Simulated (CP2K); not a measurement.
# HBr (SMILES Br): HF/ccGRB-D (core potential, ngrids 4), part 2 of 2

CP2K 2026.2.

## (3) The distorted shape at the same level

Input file molecule.xyz:

```xyz
2

Br    -0.482554     0.174360    -0.244029
H      0.603220    -0.217960     0.305050
```

Input file gas.inp:

```
&GLOBAL
  PROJECT_NAME gas
  RUN_TYPE ENERGY
  PRINT_LEVEL MEDIUM
&END GLOBAL
&FORCE_EVAL
  METHOD QUICKSTEP
  &DFT
    BASIS_SET_FILE_NAME BASIS_ccGRB_UZH
    POTENTIAL_FILE_NAME POTENTIAL_UZH
    CHARGE 0
    MULTIPLICITY 1
    &QS
      METHOD GPW
      EPS_DEFAULT 1.0E-10
    &END QS
    # plane-wave cutoff in Ry
    &MGRID
      CUTOFF 280
      REL_CUTOFF 50
      NGRIDS 4
    &END MGRID
    # no periodic images
    &POISSON
      PERIODIC NONE
      POISSON_SOLVER WAVELET
    &END POISSON
    # SCF settings
    &SCF
      SCF_GUESS ATOMIC
      EPS_SCF 1.0E-07
      MAX_SCF 80
      ADDED_MOS 3
      &DIAGONALIZATION
        ALGORITHM STANDARD
      &END DIAGONALIZATION
      &MIXING
        METHOD DIRECT_P_MIXING
        ALPHA 0.4
      &END MIXING
    &END SCF
    &XC
      &XC_FUNCTIONAL NONE
      &END XC_FUNCTIONAL
      # exact exchange
      &HF
        FRACTION 1
        &SCREENING
          EPS_SCHWARZ 1.0E-09
          SCREEN_ON_INITIAL_P F
        &END SCREENING
        &INTERACTION_POTENTIAL
          POTENTIAL_TYPE COULOMB
        &END INTERACTION_POTENTIAL
        &MEMORY
          MAX_MEMORY 1050
        &END MEMORY
      &END HF
    &END XC
    &PRINT
      &MOMENTS
        PERIODIC F
        REFERENCE COM
        MAX_MOMENT 1
      &END MOMENTS
      &MO ON
        ENERGIES T
        OCCUPATION_NUMBERS T
        NDIGITS 6
        &EACH
          QS_SCF 0
        &END EACH
        ADD_LAST NUMERIC
      &END MO
      &HIRSHFELD OFF
      &END HIRSHFELD
    &END PRINT
  &END DFT
  # structure
  &SUBSYS
    &CELL
      ABC [angstrom] 8.1 8.1 8.1
      PERIODIC NONE
    &END CELL
    &TOPOLOGY
      COORD_FILE_NAME molecule.xyz
      COORD_FILE_FORMAT XYZ
      &CENTER_COORDINATES
      &END CENTER_COORDINATES
    &END TOPOLOGY
    &KIND Br
      BASIS_SET ccGRB-D-q7
      POTENTIAL GTH-PBE0-q7
    &END KIND
    &KIND H
      BASIS_SET ccGRB-D-q1
      POTENTIAL GTH-PBE0-q1
    &END KIND
  &END SUBSYS
&END FORCE_EVAL
```

Launch:

```console
$ OMP_NUM_THREADS=1 cp2k.psmp -i gas.inp > gas.out 2>&1
```

What it wrote:

```text
CP2K| version string:                                       CP2K version 2026.2
 CP2K| Input file name                                                   gas.inp

 GLOBAL| Basis set file name                                     BASIS_ccGRB_UZH
 GLOBAL| Potential file name                                       POTENTIAL_UZH
 GLOBAL| Coordinate file name                                       molecule.xyz
 GLOBAL| Method name                                                        CP2K
 GLOBAL| Project name                                                        gas
 GLOBAL| Run type                                                         ENERGY
 GLOBAL| FFT library                                                       FFTW3
 GLOBAL| Diagonalization library                                       ScaLAPACK
 GLOBAL| Global print level                                               MEDIUM
 GLOBAL| Total number of message passing processes                             1
 GLOBAL| Number of threads for this process                                    1
 GLOBAL| CPU model name                                                  UNKNOWN

 CELL| Volume [angstrom^3]:                                           531.441000
 CELL| Vector a [angstrom]:       8.100     0.000     0.000   |a| =     8.100000
 CELL| Vector b [angstrom]:       0.000     8.100     0.000   |b| =     8.100000
 CELL| Vector c [angstrom]:       0.000     0.000     8.100   |c| =     8.100000
 CELL| Angle (b,c), alpha [degree]:                                    90.000000
 CELL| Angle (a,c), beta  [degree]:                                    90.000000
 CELL| Angle (a,b), gamma [degree]:                                    90.000000
 CELL| Numerically orthorhombic:                                             YES
 CELL| Periodicity                                                          NONE

 GENERATE|  Preliminary Number of Bonds generated:                             0
 GENERATE|  Achieved consistency in connectivity generation.

 DFT| Spin restricted Kohn-Sham (RKS) calculation                            RKS
 DFT| Multiplicity                                                             1
 DFT| Number of spin states                                                    1
 DFT| Charge                                                                   0
 DFT| Self-interaction correction (SIC)                                       NO
 DFT| Cutoffs: density                                              1.000000E-10
 DFT|          gradient                                             1.000000E-10
 DFT|          tau                                                  1.000000E-10
 DFT|          cutoff_smoothing_range                               0.000000E+00
 DFT| XC density smoothing                                                  NONE
 DFT| XC derivatives                                                          PW

 FUNCTIONAL| NO EXCHANGE-CORRELATION FUNCTIONAL USED.

 QS| Method:                                                                 GPW
 QS| Density plane wave grid type                        NON-SPHERICAL FULLSPACE
 QS| Number of grid levels:                                                    4
 QS| Density cutoff [a.u.]:                                                140.0
 QS| Multi grid cutoff [a.u.]: 1) grid level                               140.0
 QS|                           2) grid level                                46.7
 QS|                           3) grid level                                15.6
 QS|                           4) grid level                                 5.2
 QS| Grid level progression factor:                                          3.0
 QS| Relative density cutoff [a.u.]:                                        25.0
 QS| Interaction thresholds: eps_pgf_orb:                                1.0E-05
 QS|                         eps_filter_matrix:                          0.0E+00
 QS|                         eps_core_charge:                            1.0E-12
 QS|                         eps_rho_gspace:                             1.0E-10
 QS|                         eps_rho_rspace:                             1.0E-10
 QS|                         eps_gvg_rspace:                             1.0E-05
 QS|                         eps_ppl:                                    1.0E-02
 QS|                         eps_ppnl:                                   1.0E-07

 ATOMIC KIND INFORMATION

  1. Atomic kind: Br                                    Number of atoms:       1

     Orbital Basis Set                                                ccGRB-D-q7

       Number of orbital shell sets:                                           2
       Number of orbital shells:                                               5
       Number of primitive Cartesian functions:                                5
       Number of Cartesian basis functions:                                   14
       Number of spherical basis functions:                                   13
       Norm type:                                                              2

       Atomic covalent radius [Angstrom]:                                  1.140

       Atomic van der Waals radius [Angstrom]:                             1.850

     GTH Potential information for                                   GTH-PBE0-q7
       Gaussian exponent of the core charge distribution:               2.090438
       Electronic configuration (s p d ...):                       2   5   0   0

  2. Atomic kind: H                                     Number of atoms:       1

     Orbital Basis Set                                                ccGRB-D-q1

       Number of orbital shell sets:                                           2
       Number of orbital shells:                                               3
       Number of primitive Cartesian functions:                                5
       Number of Cartesian basis functions:                                    5
       Number of spherical basis functions:                                    5
       Norm type:                                                              2

       Atomic covalent radius [Angstrom]:                                  0.320

       Atomic van der Waals radius [Angstrom]:                             1.090

     GTH Potential information for                                   GTH-PBE0-q1
       Gaussian exponent of the core charge distribution:              12.438305
       Electronic configuration (s p d ...):                       1   0   0   0

 MOLECULE KIND INFORMATION

 All atoms are their own molecule, skipping detailed information

 TOTAL NUMBERS AND MAXIMUM NUMBERS

  Total number of            - Atomic kinds:                                   2
                             - Atoms:                                          2
                             - Shell sets:                                     4
                             - Shells:                                         8
                             - Primitive Cartesian functions:                 10
                             - Cartesian basis functions:                     19
                             - Spherical basis functions:                     18

  Maximum angular momentum of- Orbital basis functions:                        2
                             - Local part of the GTH pseudopotential:          2
                             - Non-local part of the GTH pseudopotential:      4

 MODULE QUICKSTEP: ATOMIC COORDINATES IN ANGSTROM

   Atom Kind Element         X             Y             Z       Z(eff)     Mass
      1    1 Br   35      3.507113      4.246160      3.775460   7.0000  79.9040
      2    2 H     1      4.592887      3.853840      4.324539   1.0000   1.0079

 SCF PARAMETERS         Density guess:                                    ATOMIC
                        --------------------------------------------------------
                        max_scf:                                              80
                        max_scf_history:                                       0
                        max_diis:                                              4
                        --------------------------------------------------------
                        eps_scf:                                        1.00E-07
                        eps_scf_history:                                0.00E+00
                        eps_diis:                                       1.00E-01
                        eps_eigval:                                     1.00E-05
                        --------------------------------------------------------
                        level_shift [a.u.]:                             0.000000
                        added MOs                                         3    0
                        --------------------------------------------------------
                        Mixing method:                           DIRECT_P_MIXING
                        --------------------------------------------------------
                        No outer SCF

 PW_GRID| Information for grid number                                          1
 PW_GRID| Cutoff [a.u.]                                                    140.0
 PW_GRID| spherical cutoff:                                                   NO
 PW_GRID|   Bounds   1            -40      40                Points:          81
 PW_GRID|   Bounds   2            -40      40                Points:          81
 PW_GRID|   Bounds   3            -40      40                Points:          81
 PW_GRID| Volume element (a.u.^3)  0.6748E-02     Volume (a.u.^3)      3586.3417
 PW_GRID| Grid span                                                    FULLSPACE
 [... coarser grids ...]

 POISSON| Solver                                                         WAVELET
 POISSON| Wavelet| Scaling function                                           40
 POISSON| Periodicity                                                       NONE

  HFX_INFO| Replica ID:                                                        1
  HFX_INFO| FRACTION:                                               1.0000000000
  HFX_INFO| Interaction Potential:                                       COULOMB
  HFX_INFO| EPS_SCHWARZ:                                                 1.0E-09
  HFX_INFO| EPS_SCHWARZ_FORCES                                           1.0E-07
  HFX_INFO| EPS_STORAGE_SCALING:                                         1.0E+00
  HFX_INFO| NBINS:                                                            64
  HFX_INFO| BLOCK_SIZE:                                                        1
  HFX_INFO| Number of periodic shells considered:                           NONE
  HFX_INFO| Number of periodic cells considered:                            NONE

 Extrapolation method: initial_guess

 Atomic guess: The first density matrix is obtained in terms of atomic orbitals
               and electronic configurations assigned to each atomic kind

 [... atomic calculations of the guess ...]

 Re-scaling the density matrix to get the right number of electrons
                  # Electrons              Trace(P)               Scaling factor
                            8                 8.000                        1.000

 Number of electrons:                                                          8
 Number of occupied orbitals:                                                  4
 Number of molecular orbitals:                                                 7

 Number of orbital functions:                                                 18
 Number of independent orbital functions:                                     18

 SCF WAVEFUNCTION OPTIMIZATION

  Step     Update method      Time    Convergence         Total energy    Change
  ------------------------------------------------------------------------------

     1 P_Mix/Diag. 0.40E+00    0.5     0.61190203       -13.7371194341 -1.37E+01
     2 P_Mix/Diag. 0.40E+00    0.2     0.33711431       -13.7376488509 -5.29E-04
     3 P_Mix/Diag. 0.40E+00    0.2     0.19552071       -13.7497494545 -1.21E-02
     4 P_Mix/Diag. 0.40E+00    0.2     0.13247039       -13.7621503132 -1.24E-02
     5 P_Mix/Diag. 0.40E+00    0.2     0.08841421       -13.7717749620 -9.62E-03
     6 DIIS/Diag.  0.13E-01    0.2     0.06925554       -13.7784762026 -6.70E-03
     7 DIIS/Diag.  0.53E-03    0.2     0.00057648       -13.7903523029 -1.19E-02
     8 DIIS/Diag.  0.27E-03    0.2     0.00014805       -13.7903527250 -4.22E-07
     9 DIIS/Diag.  0.14E-03    0.2     0.00009046       -13.7903527709 -4.59E-08
    10 DIIS/Diag.  0.23E-04    0.2     0.00001699       -13.7903527834 -1.25E-08
    11 DIIS/Diag.  0.59E-05    0.2     0.00000484       -13.7903527838 -3.97E-10
    12 DIIS/Diag.  0.69E-06    0.2     0.00000037       -13.7903527838 -3.45E-11
    13 DIIS/Diag.  0.14E-06    0.2     0.00000017       -13.7903527838 -3.91E-13
    14 DIIS/Diag.  0.33E-07    0.2     0.00000001       -13.7903527838 -3.38E-14

  *** SCF run converged in    14 steps ***

  Electronic density on regular grids:         -7.9999999999        0.0000000001
  Core density on regular grids:                7.9999999989       -0.0000000011
  Total charge density on r-space grids:       -0.0000000010
  Total charge density g-space grids:          -0.0000000010

  Overlap energy of the core charge distribution:               0.00001409675890
  Self energy of the core charge distribution:                -29.67041569698727
  Core Hamiltonian energy:                                      6.79188167472988
  Hartree energy:                                              11.81816368847741
  Exchange-correlation energy:                                  0.00000000000000
  Hartree-Fock Exchange energy:                                -2.72999654681151

  Total energy:                                               -13.79035278383259

 MO| EIGENVALUES AND OCCUPATION NUMBERS
 MO|
 MO|  Index      Eigenvalue [a.u.]        Eigenvalue [eV]             Occupation
 MO|      1              -1.083969             -29.496301               2.000000
 MO|      2              -0.601680             -16.372553               2.000000
 MO|      3              -0.433990             -11.809476               2.000000
 MO|      4              -0.433990             -11.809475               2.000000
 MO|      5               0.186303               5.069560               0.000000
 MO|      6               0.264142               7.187675               0.000000
 MO|      7               0.335432               9.127556               0.000000
 MO| Sum:                                                               8.000000
 MO| E(Fermi):           -0.433990 a.u.        -11.809475 eV
 MO| Band gap:            0.620293 a.u.         16.879035 eV

 !-----------------------------------------------------------------------------!
                     Mulliken Population Analysis

 #  Atom  Element  Kind  Atomic population                           Net charge
       1     Br       1          7.042049                             -0.042049
       2     H        2          0.957951                              0.042049
 # Total charge                              8.000000                  0.000000

 !-----------------------------------------------------------------------------!

 ELECTRIC/MAGNETIC MOMENTS
  Reference Point [Bohr]              6.65304306      8.01484400      7.14751212
  Charges
    Electronic=     -8.00000000    Core=     8.00000000    Total=     0.00000000
  Dipoles are based on the traditional operator.
  Dipole moment [Debye]
    X=  0.8166636E+00 Y= -0.2950837E+00 Z=  0.4129862E+00  Total=      0.9615464

 ENERGY| Total FORCE_EVAL ( QS ) energy [hartree]            -13.790352783832590

 MEMORY| Estimated peak process memory [MiB]                                 306

 -------------------------------------------------------------------------------
 ----                             MULTIGRID INFO                            ----
 -------------------------------------------------------------------------------
 count for grid        1:           1338          cutoff [a.u.]          140.00
 count for grid        2:            880          cutoff [a.u.]           46.67
 count for grid        3:            620          cutoff [a.u.]           15.56
 count for grid        4:             45          cutoff [a.u.]            5.19
 total gridlevel count  :           2883

 -------------------------------------------------------------------------------
 -                                                                             -
 -                                T I M I N G                                  -
 -                                                                             -
 -------------------------------------------------------------------------------
 SUBROUTINE                       CALLS  ASD         SELF TIME        TOTAL TIME
                                MAXIMUM       AVERAGE  MAXIMUM  AVERAGE  MAXIMUM
 CP2K                                 1  1.0    0.025    0.025    3.059    3.059
 qs_energies                          1  2.0    0.000    0.000    2.871    2.871
 scf_env_do_scf                       1  3.0    0.000    0.000    2.780    2.780
 scf_env_do_scf_inner_loop           14  4.0    0.001    0.001    2.780    2.780
 qs_ks_update_qs_env                 14  5.0    0.000    0.000    2.216    2.216
 rebuild_ks_matrix                   14  6.0    0.000    0.000    2.215    2.215
 qs_ks_build_kohn_sham_matrix        14  7.0    0.002    0.002    2.215    2.215
 pw_poisson_solve                    14  8.0    0.050    0.050    1.541    1.541
 fft_wrap_pw1pw2                    174  9.1    0.002    0.002    1.452    1.452
 fft_wrap_pw1pw2_140                 87  9.8    0.013    0.013    1.363    1.363
 fft3d_s                            175 11.1    0.906    0.906    0.915    0.915
 ps_wavelet_solve                    14  9.0    0.725    0.725    0.732    0.732
 qs_rho_update_rho_low               15  5.0    0.000    0.000    0.603    0.603
 calculate_rho_elec                  15  6.0    0.025    0.025    0.603    0.603
 density_rs2pw                       15  7.0    0.001    0.001    0.545    0.545
 -------------------------------------------------------------------------------

 -------------------------------------------------------------------------------
```

It took 3.3 s on 1 thread of Arm Neoverse V1, shared host; peak memory 0.3 GiB.

## (4) Results

This closing draws on all 2 parts.

At HF/ccGRB-D (core potential, ngrids 4):

```
                                                          quantity         value
                                         first shape: total energy  -13.80290 Eh
                                        first shape: dipole moment        1.02 D
                                          first shape: HOMO energy     -11.73 eV
                                          first shape: LUMO energy       3.84 eV
                                        first shape: HOMO–LUMO gap      15.57 eV
                                     distorted shape: total energy  -13.79035 Eh
                                    distorted shape: dipole moment        0.96 D
                                      distorted shape: HOMO energy     -11.81 eV
                                      distorted shape: LUMO energy       5.07 eV
                                    distorted shape: HOMO–LUMO gap      16.88 eV
energy change with the Br1–H2 bond shortened from 1.420 to 1.278 Å      0.341 eV
```

With the Br1–H2 bond shortened from 1.420 to 1.278 Å the energy rises by 0.34 eV (32.9 kJ/mol). The first shape isn't relaxed at this level, so the change isn't measured from a minimum.
